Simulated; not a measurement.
# KH: a trial structure relaxed

Aim: relax a trial structure of KH and see where it ends.

Computed with an electronic-structure code (DFT PBE, scalar-relativistic, plane waves, PAW, unless a step's input says otherwise).

### 1 The starting structure

The structure is hexagonal, space group P6/mmm (No. 191). Conventional cell: a = 6.253 Å, b = 6.253 Å, c = 6.806 Å, α = 90.00°, β = 90.00°, γ = 120.00°. K (site symmetry 6/mmm) is surrounded by 2 K at 3.40 Å and 12 H at 3.86 Å. K (site symmetry -6m2) is surrounded by 2 H at 2.02 Å. Around K (site symmetry 6/mmm) lie 8 K at 3.40 to 3.61 Å. Around H (site symmetry 3m) lie 1 K at 2.02 Å.

As a file:

```
CELL_PARAMETERS angstrom
6.25302 0.00000 0.00000
-3.12651 5.41527 0.00000
0.00000 0.00000 6.80605
ATOMIC_POSITIONS crystal
K 0.00000 0.00000 0.50000
K 0.33333 0.66667 0.00000
K 0.66667 0.33333 0.00000
K 0.00000 0.00000 0.00000
H 0.33333 0.66667 0.70275
H 0.66667 0.33333 0.70275
H 0.66667 0.33333 0.29725
H 0.33333 0.66667 0.29725
```

The cell is invented: random cell by space group and Wyckoff sites (P6/mmm, No. 191). Lengths come from tabulated atomic sizes and are only a guess.

### 2 A first look at the guess

Contents of input.yaml:

```yaml
crystal:
  lattice:
    - [6.25301548, 0.0, 0.0]
    - [-3.12650774, 5.41527025, 0.0]
    - [0.0, 0.0, 6.80605457]
  atoms:
    - { symbol: K, position: [0.0, 0.0, 0.5] }
    - { symbol: K, position: [0.33333333, 0.66666667, 0.0] }
    - { symbol: K, position: [0.66666667, 0.33333333, 0.0] }
    - { symbol: K, position: [0.0, 0.0, 0.0] }
    - { symbol: H, position: [0.33333333, 0.66666667, 0.70274724] }
    - { symbol: H, position: [0.66666667, 0.33333333, 0.70274724] }
    - { symbol: H, position: [0.66666667, 0.33333333, 0.29725276] }
    - { symbol: H, position: [0.33333333, 0.66666667, 0.29725276] }
basis:
  ecutwfc: 420
kpoints:
  mp_grid: { grid: [3, 3, 4] }
hamiltonian:
  xc: pbe
scf:
  occupations: { method: gaussian, width: 0.1 }
  lower_state_search: "off"
output:
  forces: true
  stress: true
  eigenvalues: true
```

The run is started by

```
dft run input.yaml --threads 1 --pin off --max-ram 2560MiB --backend cpu --events-out ev --progress --plain --runs-dir out
```

The session goes on with these runs: rough relaxation on the coarse mesh; full relaxation.

Before running it: what results should come out? Wanted: conventional cell; volume; energy over the elements; gap on the mesh.

The runs gave:

| quantity | value |
| --- | --- |
| symmetry at the end (tolerance 0.05 Å) | space group P6/mmm (No. 191) |
| conventional cell | a = 6.780 Å, b = 6.780 Å, c = 9.333 Å, α = 90.00°, β = 90.00°, γ = 120.00° |
| volume | 46.44 Å³/atom |
| energy over the elements (uncorrected; H, N, O, F and Cl as molecules) | +0.67 eV/atom |
| gap on the mesh | none (metal) |

In words: The space group P6/mmm (No. 191) is kept, and the volume per atom grows by 61.2 % from the first guess. The formation energy is positive, so the separate elements lie lower. No finished test with a distortion of lower symmetry is shown, so the end may be a saddle point.

Wall-clock times with 8 atoms in the input, where recorded: PBE single point, 2.8 s; PBE cell relaxation (2 runs), 36 to 55 s each. They ran on one thread of Intel Xeon at 2.6 GHz (Ice Lake). Each time covers all that its run computed. The hosts were shared, so the times are rough. The program was a development build.
